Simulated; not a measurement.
# K2AsOs3: one candidate structure, part 2 of 3

Where does K2AsOs3 go from the start given, LaAl3Pd2 type (P6/mmm, No. 191)?

DFT PBE, scalar-relativistic, plane waves, PAW.

### Step 3. The relaxation

The input, input.yaml:

```yaml
crystal:
  lattice:
    - [5.8658647169, 0.0, 0.0]
    - [-2.9329323584, 5.0799878601, 0.0]
    - [0.0, 0.0, 4.5011630448]
  atoms:
    - { symbol: K, position: [0.3333333333, 0.6666666667, 0.0] }
    - { symbol: K, position: [0.6666666667, 0.3333333333, 0.0] }
    - { symbol: As, position: [0.0, 0.0, 0.0] }
    - { symbol: Os, position: [0.5, 0.0, 0.5] }
    - { symbol: Os, position: [0.5, 0.5, 0.5] }
    - { symbol: Os, position: [0.0, 0.5, 0.5] }
basis:
  ecutwfc: 420
kpoints:
  mp_grid: { grid: [6, 6, 8] }
hamiltonian:
  xc: pbe
scf:
  occupations: { method: gaussian, width: 0.1 }
output:
  forces: true
  stress: true
  eigenvalues: true
relax:
  adjacent_minimum: "off"
  f_tol: 0.01
  max_steps: 80
  cell: { stress_tol: 0.05 }
```

Started as:

```
$ dft run input.yaml --threads 1 --pin off --max-ram 2560MiB --backend cpu --events-out ev --progress --plain --runs-dir out
```

Standard output:

```text
Warning: RAYON_NUM_THREADS=1 ignored (pool sized by the plan → 1); use --threads N
Engine: dft, aarch64-unknown-linux-gnu
Pseudopotentials: kind: paw
Pseudopotential: K, paw, valence charge 9, recommended cutoff 420 eV (normal), K.paw
Pseudopotential: As, paw, valence charge 15, recommended cutoff 420 eV (normal), As.paw
Pseudopotential: Os, paw, valence charge 16, recommended cutoff 420 eV (normal), Os.paw
Functional definition: PBE
  parameter kappa = 0.804
  parameter beta = 0.06672455060314922
  exchange = pbe_x(kappa = kappa, mu = beta*pi^2/3)
  correlation = pbe_c(beta = beta)
Crystal: 6 atoms, lattice volume = 134.128 Å³
Basis set: ecut = 420 eV, 2595 PW (Γ), exchange–correlation on 80×80×64 points (8 copies of the dense FFT grid, shifted against one another)
Bands: 49, of which v1, the nominal top of the filled ones, is band 41 counted from 1 (40 counted from 0)
Symmetry: 24 space group operations
Space group: P6/mmm (ITA 191), of the structure as read, at distance tolerance 5.1e-5 Å
k-points: 35 of 288
Non-local potential: K, projectors of the file, l = 0: 3, l = 1: 2, l = 2: 2
Non-local potential: As, projectors of the file, l = 0: 2, l = 1: 2, l = 2: 3, l = 3: 1
Non-local potential: Os, projectors of the file, l = 0: 3, l = 1: 2, l = 2: 2, l = 3: 1
PAW form: soft (Blöchl's): semilocal exchange-correlation on the pseudo side does not see the compensation charge
PAW one-centre angular grid: K, 110 points (default); XC on 64 Gauss nodes
PAW one-centre angular grid: As, 590 points (default); XC on 64 Gauss nodes
PAW one-centre angular grid: Os, 590 points (default); XC on 64 Gauss nodes
Initial density: superposition of atomic densities (neutral atoms: chi_scale 0, normalization atom), corrected by the library's trained network
Initial wavefunctions: pseudopotential atomic-orbital guess
Functional: x = pbe(κ = 0.804, μ = 0.2195149727645171), c = pbe(β = 0.06672455060314922)
SCF iter   1: F=—  HF=-42070.446959 eV  |F-HF|=—  |Δ(HF+E_count)|=         —  Δρ=1.63e-2  dr2=2.83e-1  ethr=1.77e-3  ⟨swp⟩=5.8  Hψ=6006  notcnv=0
preconditioner: auto → Kerker (q_TF=auto, 2.508 Å⁻¹)  [metal: Δε(μ)=0.020 eV  Ē_g=7.044 eV  σ=0.100 eV  W_gap=0.11  n_scr=32 (ndim 8)  ℏωp=21.0 eV  f_vac=0.003  D(μ)=4.84/eV (n_scr^D=32)]
SCF iter   2: F=—  HF=-42070.392069 eV  |F-HF|=—  |Δ(HF+E_count)|=   5.49e-2  Δρ=7.12e-3  dr2=7.83e-2  ethr=3.49e-4  ⟨swp⟩=1.0  Hψ=1996  notcnv=0
SCF iter   3: F=—  HF=-42070.373626 eV  |F-HF|=—  |Δ(HF+E_count)|=   1.84e-2  Δρ=1.75e-3  dr2=1.01e-2  ethr=9.66e-5  ⟨swp⟩=1.7  Hψ=1920  notcnv=0
SCF iter   4: F=—  HF=-42070.370910 eV  |F-HF|=—  |Δ(HF+E_count)|=   2.72e-3  Δρ=6.88e-4  dr2=1.18e-3  ethr=1.25e-5  ⟨swp⟩=2.0  Hψ=2088  notcnv=0
SCF iter   5: F=—  HF=-42070.370675 eV  |F-HF|=—  |Δ(HF+E_count)|=   2.35e-4  Δρ=2.04e-4  dr2=9.75e-5  ethr=1.46e-6  ⟨swp⟩=2.0  Hψ=2158  notcnv=0
SCF iter   6: F=—  HF=-42070.370676 eV  |F-HF|=—  |Δ(HF+E_count)|=   1.50e-6  Δρ=7.29e-5  dr2=1.58e-5  ethr=1.20e-7  ⟨swp⟩=2.0  Hψ=2591  notcnv=0  defer=4
SCF iter   7: F=—  HF=-42070.370675 eV  |F-HF|=—  |Δ(HF+E_count)|=   1.72e-6  Δρ=4.20e-5  dr2=3.99e-6  ethr=1.95e-8  ⟨swp⟩=2.0  Hψ=2463  notcnv=0  defer=4
SCF iter   8: F=—  HF=-42070.370676 eV  |F-HF|=—  |Δ(HF+E_count)|=   1.25e-6  Δρ=1.58e-5  dr2=5.23e-7  ethr=4.92e-9  ⟨swp⟩=2.0  Hψ=2556  notcnv=0  defer=4
SCF iter   9: F=-42070.370676 eV  HF=-42070.370676 eV  |F-HF|=6.96e-9  |Δ(HF+E_count)|=   2.45e-7  Δρ=3.93e-6  dr2=2.89e-8  ethr=1.23e-10  ⟨swp⟩=8.5  Hψ=6275  notcnv=0
SCF 1 converged in 9 iterations: F = -42070.370676 eV  dr2 = 2.89e-8
relax step   1: F+E_penalty+E_count = -42070.37067620 eV  Δ(F+E_penalty+E_count) = +0.000e0 eV  max|allowed force component| = 6.168e-18 eV/Å  Δτ_max = 0.0000 Å  P = -2.294 GPa  Ω = 134.128 Å³  (9 SCF iters, dr2 threshold 1.00e-7 eV, accepted)
Crystal: 6 atoms, lattice volume = 131.987 Å³
Basis set: ecut = 420 eV, 2631 PW (Γ), exchange–correlation on 80×80×64 points (8 copies of the dense FFT grid, shifted against one another)
Initial density: handed on by an earlier stage of this run
Initial wavefunctions: those handed on with the density
iter 1 solved again at ethr=3.91e-4 eV; its pass at ethr=3.10e-3 eV (dr2=3.17e-1 eV) is discarded
SCF iter   1: F=—  HF=-42072.278170 eV  |F-HF|=—  |Δ(HF+E_count)|=         —  Δρ=9.75e-3  dr2=3.16e-1  ethr=3.91e-4  ⟨swp⟩=1.0  Hψ=8272  notcnv=0
preconditioner: auto → Kerker (q_TF=auto, 2.515 Å⁻¹)  [metal: Δε(μ)=0.036 eV  Ē_g=7.147 eV  σ=0.100 eV  W_gap=0.20  n_scr=26 (ndim 8)  ℏωp=21.2 eV  f_vac=0.003  D(μ)=3.80/eV (n_scr^D=26)]
SCF iter   2: F=—  HF=-42072.252527 eV  |F-HF|=—  |Δ(HF+E_count)|=   2.56e-2  Δρ=5.27e-3  dr2=1.05e-1  ethr=3.90e-4  ⟨swp⟩=1.0  Hψ=1715  notcnv=0
SCF iter   3: F=—  HF=-42072.240585 eV  |F-HF|=—  |Δ(HF+E_count)|=   1.19e-2  Δρ=7.24e-4  dr2=1.70e-3  ethr=1.29e-4  ⟨swp⟩=1.2  Hψ=1739  notcnv=0
SCF iter   4: F=—  HF=-42072.240251 eV  |F-HF|=—  |Δ(HF+E_count)|=   3.34e-4  Δρ=3.33e-4  dr2=1.49e-4  ethr=2.10e-6  ⟨swp⟩=2.0  Hψ=2596  notcnv=0
SCF iter   5: F=—  HF=-42072.240149 eV  |F-HF|=—  |Δ(HF+E_count)|=   1.02e-4  Δρ=1.14e-4  dr2=2.45e-5  ethr=1.84e-7  ⟨swp⟩=2.0  Hψ=2661  notcnv=0
SCF iter   6: F=—  HF=-42072.240147 eV  |F-HF|=—  |Δ(HF+E_count)|=   1.61e-6  Δρ=3.66e-5  dr2=3.28e-6  ethr=3.02e-8  ⟨swp⟩=2.0  Hψ=2690  notcnv=0
SCF iter   7: F=-42072.240147 eV  HF=-42072.240147 eV  |F-HF|=2.09e-7  |Δ(HF+E_count)|=   6.09e-8  Δρ=1.08e-5  dr2=4.10e-7  ethr=7.41e-10  ⟨swp⟩=6.1  Hψ=7200  notcnv=0
SCF 2 converged in 7 iterations: F = -42072.240147 eV  dr2 = 4.10e-7
relax step   2: F+E_penalty+E_count = -42072.24014712 eV  Δ(F+E_penalty+E_count) = -1.869e0 eV  max|allowed force component| = 1.022e-17 eV/Å  Δτ_max = 0.0000 Å  P = -2.482 GPa  Ω = 131.987 Å³  energy of the carried Pulay correction = +6.727e-4 eV  (7 SCF iters, dr2 threshold 6.00e-7 eV, accepted)
Crystal: 6 atoms, lattice volume = 127.427 Å³
Basis set: ecut = 420 eV, 2483 PW (Γ), exchange–correlation on 80×80×64 points (8 copies of the dense FFT grid, shifted against one another)
iter 1 solved again at ethr=5.87e-4 eV; its pass at ethr=3.10e-3 eV (dr2=4.75e-1 eV) is discarded
SCF iter   1: F=—  HF=-42074.029465 eV  |F-HF|=—  |Δ(HF+E_count)|=         —  Δρ=1.11e-2  dr2=4.73e-1  ethr=5.87e-4  ⟨swp⟩=1.0  Hψ=8451  notcnv=0
preconditioner: auto → Kerker (q_TF=auto, 2.530 Å⁻¹)  [metal: Δε(μ)=0.007 eV  Ē_g=7.410 eV  σ=0.100 eV  W_gap=0.04  n_scr=26 (ndim 8)  ℏωp=21.6 eV  f_vac=0.002  D(μ)=4.83/eV (n_scr^D=28)]
SCF iter   2: F=—  HF=-42073.992905 eV  |F-HF|=—  |Δ(HF+E_count)|=   3.66e-2  Δρ=6.08e-3  dr2=1.55e-1  ethr=5.84e-4  ⟨swp⟩=1.0  Hψ=1715  notcnv=0
SCF iter   3: F=—  HF=-42073.974953 eV  |F-HF|=—  |Δ(HF+E_count)|=   1.80e-2  Δρ=9.24e-4  dr2=3.48e-3  ethr=1.91e-4  ⟨swp⟩=1.1  Hψ=1723  notcnv=0
SCF iter   4: F=—  HF=-42073.974508 eV  |F-HF|=—  |Δ(HF+E_count)|=   4.45e-4  Δρ=3.68e-4  dr2=2.53e-4  ethr=4.30e-6  ⟨swp⟩=2.0  Hψ=2753  notcnv=0
SCF iter   5: F=—  HF=-42073.974382 eV  |F-HF|=—  |Δ(HF+E_count)|=   1.26e-4  Δρ=2.02e-4  dr2=8.51e-5  ethr=3.12e-7  ⟨swp⟩=2.0  Hψ=2896  notcnv=0
SCF iter   6: F=—  HF=-42073.974378 eV  |F-HF|=—  |Δ(HF+E_count)|=   4.56e-6  Δρ=6.23e-5  dr2=1.56e-5  ethr=1.05e-7  ⟨swp⟩=2.3  Hψ=2453  notcnv=0
SCF iter   7: F=—  HF=-42073.974377 eV  |F-HF|=—  |Δ(HF+E_count)|=   1.04e-6  Δρ=2.08e-5  dr2=1.77e-6  ethr=1.93e-8  ⟨swp⟩=2.0  Hψ=2698  notcnv=0
SCF iter   8: F=-42073.974376 eV  HF=-42073.974376 eV  |F-HF|=3.21e-8  |Δ(HF+E_count)|=   2.96e-7  Δρ=6.40e-6  dr2=1.02e-7  ethr=7.41e-10  ⟨swp⟩=6.7  Hψ=7041  notcnv=0
SCF 3 converged in 8 iterations: F = -42073.974376 eV  dr2 = 1.02e-7
relax step   3: F+E_penalty+E_count = -42073.97437622 eV  Δ(F+E_penalty+E_count) = -1.734e0 eV  max|allowed force component| = 1.272e-17 eV/Å  Δτ_max = 0.0000 Å  P = -0.443 GPa  Ω = 127.427 Å³  energy of the carried Pulay correction = +1.755e-3 eV  (8 SCF iters, dr2 threshold 6.00e-7 eV, accepted)
[... from here on, the SCF cycles and remarks between the steps are left out ...]
relax step   4: F+E_penalty+E_count = -42075.05089699 eV  Δ(F+E_penalty+E_count) = -1.077e0 eV  max|allowed force component| = 4.163e-17 eV/Å  Δτ_max = 0.0000 Å  P = +1.766 GPa  Ω = 124.919 Å³  energy of the carried Pulay correction = +2.501e-3 eV  (8 SCF iters, dr2 threshold 6.00e-7 eV, accepted)
relax step   5: F+E_penalty+E_count = -42075.58521519 eV  Δ(F+E_penalty+E_count) = -5.343e-1 eV  max|allowed force component| = 2.467e-17 eV/Å  Δτ_max = 0.0000 Å  P = +2.051 GPa  Ω = 125.642 Å³  energy of the carried Pulay correction = +2.700e-3 eV  (7 SCF iters, dr2 threshold 6.00e-7 eV, accepted)
relax step   6: F+E_penalty+E_count = -42075.77848153 eV  Δ(F+E_penalty+E_count) = -1.933e-1 eV  max|allowed force component| = 1.141e-16 eV/Å  Δτ_max = 0.0000 Å  P = +0.215 GPa  Ω = 128.823 Å³  energy of the carried Pulay correction = +2.493e-3 eV  (8 SCF iters, dr2 threshold 6.00e-7 eV, accepted)
relax step   7: F+E_penalty+E_count = -42075.78434915 eV  Δ(F+E_penalty+E_count) = -5.868e-3 eV  max|allowed force component| = 4.915e-17 eV/Å  Δτ_max = 0.0000 Å  P = +0.138 GPa  Ω = 129.129 Å³  energy of the carried Pulay correction = +2.509e-3 eV  (6 SCF iters, dr2 threshold 6.00e-7 eV, accepted)
relax step   8: F+E_penalty+E_count = -42075.78441357 eV  Δ(F+E_penalty+E_count) = -6.442e-5 eV  max|allowed force component| = 8.442e-17 eV/Å  Δτ_max = 0.0000 Å  P = -0.014 GPa  Ω = 129.293 Å³  energy of the carried Pulay correction = +2.482e-3 eV  (6 SCF iters, dr2 threshold 9.45e-8 eV, accepted)
relax step   9: F+E_penalty+E_count = -42075.97519842 eV  Δ(F+E_penalty+E_count) = -1.908e-1 eV  max|allowed force component| = 8.500e-17 eV/Å  Δτ_max = 0.0000 Å  P = +2.014 GPa  Ω = 129.293 Å³  stress off target by 5.57e0 GPa  SCF on the basis re-selected at this cell (its energy is not comparable with the rows above)  (9 SCF iters)
relax step  10: F+E_penalty+E_count = -42076.05813221 eV  Δ(F+E_penalty+E_count) = -8.293e-2 eV  max|allowed force component| = 1.099e-16 eV/Å  Δτ_max = 0.0000 Å  P = +1.001 GPa  Ω = 132.239 Å³  energy of the carried Pulay correction = -4.004e-4 eV  (7 SCF iters, dr2 threshold 6.00e-7 eV, accepted)
relax step  11: F+E_penalty+E_count = -42076.08963874 eV  Δ(F+E_penalty+E_count) = -3.151e-2 eV  max|allowed force component| = 5.031e-17 eV/Å  Δτ_max = 0.0000 Å  P = +0.219 GPa  Ω = 135.137 Å³  energy of the carried Pulay correction = -7.770e-4 eV  (7 SCF iters, dr2 threshold 6.00e-7 eV, accepted)
relax step  12: F+E_penalty+E_count = -42076.09075719 eV  Δ(F+E_penalty+E_count) = -1.118e-3 eV  max|allowed force component| = 6.476e-17 eV/Å  Δτ_max = 0.0000 Å  P = +0.024 GPa  Ω = 135.826 Å³  energy of the carried Pulay correction = -8.692e-4 eV  (6 SCF iters, dr2 threshold 6.00e-7 eV, accepted)
relax step  13: F+E_penalty+E_count = -42076.09076264 eV  Δ(F+E_penalty+E_count) = -5.446e-6 eV  max|allowed force component| = 1.295e-16 eV/Å  Δτ_max = 0.0000 Å  P = +0.001 GPa  Ω = 135.916 Å³  energy of the carried Pulay correction = -8.810e-4 eV  (6 SCF iters, dr2 threshold 8.67e-9 eV, accepted)
iter 1 solved again at ethr=3.42e-7 eV; its pass at ethr=3.10e-3 eV (dr2=2.77e-4 eV) is discarded
SCF iter   1: F=—  HF=-42076.090736 eV  |F-HF|=—  |Δ(HF+E_count)|=         —  Δρ=3.57e-4  dr2=4.80e-6  ethr=3.42e-7  ⟨swp⟩=2.9  Hψ=10008  notcnv=0
preconditioner: auto → Kerker (q_TF=auto, 2.503 Å⁻¹)  [metal: Δε(μ)=0.009 eV  Ē_g=7.587 eV  σ=0.100 eV  W_gap=0.05  n_scr=28 (ndim 8)  ℏωp=20.9 eV  f_vac=0.000  D(μ)=6.64/eV (n_scr^D=58)]
SCF iter   2: F=—  HF=-42076.091707 eV  |F-HF|=—  |Δ(HF+E_count)|=   9.71e-4  Δρ=1.81e-4  dr2=1.22e-6  ethr=5.92e-9  ⟨swp⟩=2.0  Hψ=2566  notcnv=0
SCF iter   3: F=—  HF=-42076.092060 eV  |F-HF|=—  |Δ(HF+E_count)|=   3.53e-4  Δρ=1.26e-5  dr2=4.42e-8  ethr=1.51e-9  ⟨swp⟩=2.0  Hψ=2377  notcnv=0
SCF iter   4: F=—  HF=-42076.092061 eV  |F-HF|=—  |Δ(HF+E_count)|=   1.46e-6  Δρ=1.77e-6  dr2=4.77e-9  ethr=5.46e-11  ⟨swp⟩=2.0  Hψ=2550  notcnv=0
SCF iter   5: F=—  HF=-42076.092061 eV  |F-HF|=—  |Δ(HF+E_count)|=   1.31e-9  Δρ=4.77e-7  dr2=5.99e-10  ethr=5.88e-12  ⟨swp⟩=2.0  Hψ=1890  notcnv=0
SCF iter   6: F=—  HF=-42076.092061 eV  |F-HF|=—  |Δ(HF+E_count)|=  8.00e-11  Δρ=1.86e-7  dr2=6.26e-11  ethr=1.00e-12  ⟨swp⟩=2.0  Hψ=2648  notcnv=0
SCF iter   7: F=-42076.092061 eV  HF=-42076.092061 eV  |F-HF|=7.28e-12  |Δ(HF+E_count)|=  2.18e-11  Δρ=5.66e-8  dr2=7.09e-12  ethr=1.00e-12  ⟨swp⟩=4.0  Hψ=4699  notcnv=0
SCF 14 converged in 7 iterations: F = -42076.092061 eV  dr2 = 7.09e-12
relax step  14: F+E_penalty+E_count = -42076.09206115 eV  Δ(F+E_penalty+E_count) = -1.299e-3 eV  max|allowed force component| = 1.002e-16 eV/Å  Δτ_max = 0.0000 Å  P = +0.014 GPa  Ω = 135.916 Å³  stress off target by 3.90e-2 GPa  SCF on the basis re-selected at this cell (its energy is not comparable with the rows above)  (7 SCF iters)
basis re-selected at this cell: Δ(F+E_penalty+E_count) = -1.299e-3 eV, ΔP = +0.013 GPa vs the last step (what re-selecting the basis moved, of the pressure what is left beyond the Pulay correction that the steps carried, after the strain that the cell walked since its last selection, with what the two solves' SCF thresholds leave and, on support functions, any second-order correction that the steps lacked; it is no measure of the basis error at this ecutwfc). This SCF's stress stands 3.90e-2 GPa from its target on what of the cell is left free (relax.cell.stress_tol is 5.00e-2 GPa) and its largest allowed force component is 1.00e-16 eV/Å (relax.f_tol is 1.00e-2 eV/Å): within both
SCF converged after 7 iterations
Free energy (F): -42076.092061 eV
Harris-Foulkes:  -42076.092061 eV  (|F-HF|=7.28e-12)
Internal energy: -42076.058880 eV  (E = F + TS)
E sigma→0 (E₀):  -42076.075471 eV
Entropy (-TS):   -0.033181 eV (-5.530 meV/atom)
Fermi energy:    10.964728 eV
--- Per-component energies (eV) ---
  E_band       = -1146.748240
  E_kinetic    = 2293.598568
  E_local      = -7478.555769  (includes V_loc(G=0)·N_el)
  E_nonlocal   = -648.260021
  E_hartree    = 3194.975912
  E_xc         = -1142.481187
  E_vxc        = -1251.270411  (∫ρ·V_xc dr)
  E_paw        = -30433.008533  (= ΣΔE_a)
  E_vpaw       = -452.212343  (= ΣTr[D̂ρ^β])
  E_aug_tail   = -0.000193  (compensation charges beyond the density's cutoff)
  E_ewald      = -7862.327658
  E_smearing   = -0.033181  (= −TS)
  E_closure    = 0.000000  (closes the sum)
  Σ components = -42076.092061   (vs F -42076.092061, Δ=0.00e0)
--- Forces (eV/Å), atoms counted from 1 ---
  atom   1  K     -0.00000000     0.00000000    -0.00000000
  atom   2  K      0.00000000    -0.00000000     0.00000000
  atom   3  As     0.00000000    -0.00000000     0.00000000
  atom   4  Os     0.00000000     0.00000000     0.00000000
  atom   5  Os    -0.00000000    -0.00000000     0.00000000
  atom   6  Os     0.00000000     0.00000000     0.00000000
  max |Σ_I F_I| component: 9.25e-18 eV/Å
--- Stress (GPa, compression-positive) ---
        0.001485       0.000000       0.000000
        0.000000       0.001485       0.000000
        0.000000       0.000000       0.039018
  P = ⅓ Tr σ = 0.0140 GPa (0.140 kbar)
--- Band table (eV; the first three rows and the last of 35) ---
  k-point 0: bands = ["-74.8182", "-74.7179", "-74.7179", "-35.1545", "-34.5658", "-34.5658", "-33.9570", "-33.9178", "-33.8720", "-33.8720", "-33.8064", "-33.8064", "-24.3066", "-24.2485", "-24.2485", "-24.0936", "-24.0936", "-18.6148", "-18.2013", "-2.6691", "-2.6691", "-2.1518", "-1.7377", "-1.6476", "-1.6476", "1.1579", "3.6394", "6.4799", "6.4799", "6.9043", "7.0494", "8.7134", "8.7134", "8.7563", "9.8575", "10.1053", "10.1053", "10.8886", "10.8886", "11.9724", "11.9724", "12.1025", "12.5717", "12.5717", "13.5010", "14.8600", "15.4452", "15.6427", "15.6427"]
  k-point 1: bands = ["-74.8182", "-74.7179", "-74.7179", "-35.1545", "-34.5658", "-34.5658", "-33.9570", "-33.9178", "-33.8720", "-33.8720", "-33.8064", "-33.8064", "-24.3066", "-24.2485", "-24.2485", "-24.0936", "-24.0936", "-18.6145", "-18.2014", "-2.6679", "-2.6679", "-2.1634", "-1.7332", "-1.6480", "-1.6480", "1.1679", "3.6515", "6.4784", "6.4784", "6.8431", "7.0106", "8.6832", "8.6832", "8.7843", "10.0275", "10.1818", "10.1818", "10.8366", "10.8366", "11.9714", "11.9714", "12.1020", "12.5770", "12.5770", "13.5954", "14.5326", "15.4452", "15.5629", "15.5629"]
  k-point 2: bands = ["-74.8182", "-74.7179", "-74.7179", "-35.1545", "-34.5658", "-34.5658", "-33.9571", "-33.9178", "-33.8720", "-33.8720", "-33.8064", "-33.8064", "-24.3066", "-24.2485", "-24.2485", "-24.0936", "-24.0936", "-18.6139", "-18.2016", "-2.6650", "-2.6650", "-2.1909", "-1.7221", "-1.6490", "-1.6490", "1.1919", "3.6804", "6.4748", "6.4748", "6.7082", "6.9197", "8.6188", "8.6188", "8.8625", "10.3662", "10.3662", "10.4815", "10.7191", "10.7191", "11.9697", "11.9697", "12.1010", "12.5909", "12.5909", "13.7565", "13.8281", "15.0801", "15.0801", "15.4452"]
  k-point 34: bands = ["-74.7682", "-74.7682", "-74.7179", "-34.6722", "-34.6722", "-34.3769", "-34.1038", "-34.1038", "-34.0736", "-33.8822", "-33.8822", "-33.8066", "-24.3064", "-24.2486", "-24.2486", "-24.0937", "-24.0937", "-18.4103", "-18.4103", "-3.1186", "-2.1765", "-2.1765", "-1.9609", "-1.9609", "-1.3507", "1.7395", "6.7133", "6.7133", "7.5796", "8.2759", "8.2759", "8.4452", "8.7158", "8.7158", "9.1031", "9.7741", "9.7741", "9.8256", "9.8256", "10.5077", "11.1097", "11.1097", "11.1952", "11.1952", "11.7461", "12.1258", "14.1192", "15.5463", "15.5463"]
--- Relaxed structure (12 steps of the walk, 12 accepted, 2 SCFs on fresh bases) ---
  F+E_penalty+E_count = -42076.09206115 eV   max|allowed force component| = 1.002e-16 eV/Å   (the final SCF, on the basis selected at the relaxed cell)
  cell:  # Å, volume = 135.9159 Å³
    - [5.1322177263379425, -2.525706545748801e-11, -7.066949771503131e-33]
    - [-2.5661088631470976, 4.444630928774099, -7.185760908202315e-33]
    - [-5.4228139730631085e-33, -9.497862859782623e-33, 5.958397034484848]
  atoms:
    - { symbol: K, position: [0.3333333333333333, 0.6666666666666667, -1.7105694144590052e-49] }
    - { symbol: K, position: [0.6666666666666666, 0.3333333333333333, 0.0] }
    - { symbol: As, position: [6.903057330248341e-35, -4.2519470324823787e-35, 1.6472184286297693e-83] }
    - { symbol: Os, position: [0.5, 1.0684647400471519e-33, 0.5] }
    - { symbol: Os, position: [0.49999999999999994, 0.5, 0.5] }
    - { symbol: Os, position: [2.7755575615628914e-17, 0.5, 0.5] }
```

Run time: 2.8 min. Hardware: 1 thread of Arm Neoverse V2, shared host; peak memory 0.49 GiB.

Step by step:

| step | energy from step 1 (eV/cell) | largest force component (eV/Å) | pressure (GPa) | volume (Å³) |
| --- | --- | --- | --- | --- |
| 1 | 0.0000 | 0.0000 | -2.29 | 134.13 |
| 2 | -1.8695 | 0.0000 | -2.48 | 131.99 |
| 3 | -3.6037 | 0.0000 | -0.44 | 127.43 |
| 4 | -4.6802 | 0.0000 | 1.77 | 124.92 |
| 5 | -5.2145 | 0.0000 | 2.05 | 125.64 |
| 6 | -5.4078 | 0.0000 | 0.21 | 128.82 |
| 7 | -5.4137 | 0.0000 | 0.14 | 129.13 |
| 8 | -5.4137 | 0.0000 | -0.01 | 129.29 |
| 9 | -5.6045 | 0.0000 | 2.01 | 129.29 |
| 10 | -5.6875 | 0.0000 | 1.00 | 132.24 |
| 11 | -5.7190 | 0.0000 | 0.22 | 135.14 |
| 12 | -5.7201 | 0.0000 | 0.02 | 135.83 |
| 13 | -5.7201 | 0.0000 | 0.00 | 135.92 |
| 14 | -5.7214 | 0.0000 | 0.01 | 135.92 |

Step 1 is the start. Steps 9, 14 each repeat the geometry before them on a plane-wave basis chosen anew, so the energy can jump there without any move.

|  | before | after | change |
| --- | --- | --- | --- |
| a (Å) | 5.866 | 5.132 | -12.5 % |
| b (Å) | 5.866 | 5.132 | -12.5 % |
| c (Å) | 4.501 | 5.958 | +32.4 % |
| volume (Å³/atom) | 22.35 | 22.65 | +1.3 % |
| shortest distance (Å) | 2.816 | 2.566 | -8.9 % |
| space group (0.01 Å) | P6/mmm | P6/mmm | same |

Forces and stress were held to the start's 24 operations: a distortion of lower symmetry was not tested.

(Continued in part 3 of 3.)
